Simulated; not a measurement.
**SF (Monosulfur monofluoride) at UPBE/STO-3G**

What is the electronic atomisation energy of SF (Monosulfur monofluoride) at UPBE/STO-3G? 

Program for the calculation: unnamed code.

34 further runs of the same task are left out: 6 that didn't finish, 28 set aside as unsound or not needed.

### 1 The structure to begin with

The species is SF (2 atoms), meant as a doublet with charge 0. As SMILES, `F[S]`. The shape is that of a PBE0-D4/def2-TZVP optimisation.

Bond lengths: F1–S2 1.594 Å.

### 2 A single-point energy at UPBE/STO-3G

File job.yaml:

```yaml
crystal:
  periodic: [false, false, false]
  atoms:
    - symbol: F
      position_ang: [-0.000000, -0.000000, 0.016120]
    - symbol: S
      position_ang: [0.000000, 0.000000, 1.610410]
basis:
  gaussian: {orbitals: STO-3G}
accuracy: high
magnetization: {spin_polarized: true, initial_magnetization: 1}
hamiltonian: {xc: {name: PBE}}
```

Launch:

```bash
$ dft run job.yaml --threads 1 --pin off --max-ram 3480MiB --events-out events.jsonl --progress --plain --runs-dir runs
```

The program printed:

```text
Warning: RAYON_NUM_THREADS=1 ignored (pool sized by the plan → 1); use --threads N
Functional definition: PBE
  name "PBE"
  parameter kappa = 0.804
  parameter beta = 0.06672455060314922
  exchange = pbe_x(kappa = kappa, mu = beta*pi^2/3)
  correlation = pbe_c(beta = beta)
224 factors; integrals over basis functions are off by at most 2.9e-8 eV
mean field evaluation 1: about -13382.4298 eV, gradient 5.9e0 eV
mean field evaluation 2: about -13381.7940 eV, gradient 1.0e1 eV
mean field evaluation 4: about -13382.6954 eV, gradient 1.9e-1 eV
mean field evaluation 8: about -13382.6845 eV, gradient 1.4e-1 eV
mean field evaluation 16: about -13382.6846 eV, gradient 1.4e-1 eV
mean field evaluation 32: about -13382.6846 eV, gradient 1.3e-1 eV
mean field -13382.68475807 eV, -491.8045937494 hartree, gradient 2.7e-8 eV, S^2 0.750153; 1 other end points of the search recorded, 0 dependent functions left out
reference -13382.68475897 eV, -491.8045937825 hartree; 13, 12 occupied and 1, 2 virtual orbitals, 224 factors
Total energy: -13382.68475897 eV, -491.8045937825 hartree
```

Run time: 1.5 s. Hardware: 1 thread of Arm Neoverse V1, shared host; peak memory 0.096 GiB.

### 3 The F atom, same level

File molecule.yaml:

```yaml
crystal:
  periodic: [false, false, false]
  atoms:
    - {symbol: F, position_ang: [0.000000, 0.000000, 0.000000]}
basis:
  gaussian: {orbitals: STO-3G}
magnetization: {spin_polarized: true, initial_magnetization: 1}
hamiltonian: {xc: pbe}
accuracy: high
```

Launch:

```bash
$ dft run molecule.yaml --threads 1 --pin off --max-ram 3480MiB --events-out events.jsonl --progress --plain --runs-dir runs
```

The program printed, shortened:

```text
Warning: RAYON_NUM_THREADS=1 ignored (pool sized by the plan → 1); use --threads N
[... 6 set-up lines as earlier in the session ...]
15 factors; integrals over basis functions are off by at most 1.2e-9 eV
mean field evaluation 1: about -2671.3014 eV, gradient 5.5e-12 eV
mean field evaluation 2: about -2671.3023 eV, gradient 3.7e-11 eV
mean field evaluation 4: about -2671.3022 eV, gradient 0.0e0 eV
mean field evaluation 8: about -2671.3022 eV, gradient 2.7e-2 eV
mean field evaluation 16: about -2671.3022 eV, gradient 2.3e-12 eV
mean field -2671.30230684 eV, -98.1685491027 hartree, gradient 1.4e-23 eV, S^2 0.750000; 5 other end points of the search recorded, 0 dependent functions left out
reference -2671.30230714 eV, -98.1685491137 hartree; 5, 4 occupied and 0, 1 virtual orbitals, 15 factors
Total energy: -2671.30230714 eV, -98.1685491137 hartree
```

Run time: 0.42 s. Hardware: 1 thread of Arm Neoverse V1, shared host.

### 4 The S atom at the same level

File job.yaml:

```yaml
basis:
  gaussian:
    orbitals: STO-3G
crystal:
  periodic: [false, false, false]
  atoms:
    - {symbol: S, position_ang: [0.000000, 0.000000, 0.000000]}
total_charge: 0
magnetization:
  spin_polarized: true
  initial_magnetization: 2
hamiltonian:
  xc: pbe
accuracy: high
```

Run the same way, it converges to -393.47895 Eh (log not shown).

### 5 Outcome

Level: UPBE/STO-3G.

| quantity | value |
| --- | --- |
| molecule: total energy | -491.80459 Eh |
| molecule: ⟨S²⟩ | 0.750 |
| F atom: total energy | -98.16855 Eh |
| F atom: ⟨S²⟩ | 0.750 |
| S atom: total energy | -393.47895 Eh |
| S atom: ⟨S²⟩ | 2.000 |
| electronic atomisation energy | 4.275 eV |

In words: Taking the molecule apart into free atoms costs 4.27 eV (99 kcal/mol), before zero-point energy and without spin-orbit coupling. In a minimal basis such a difference can be off by several eV, whatever the method.
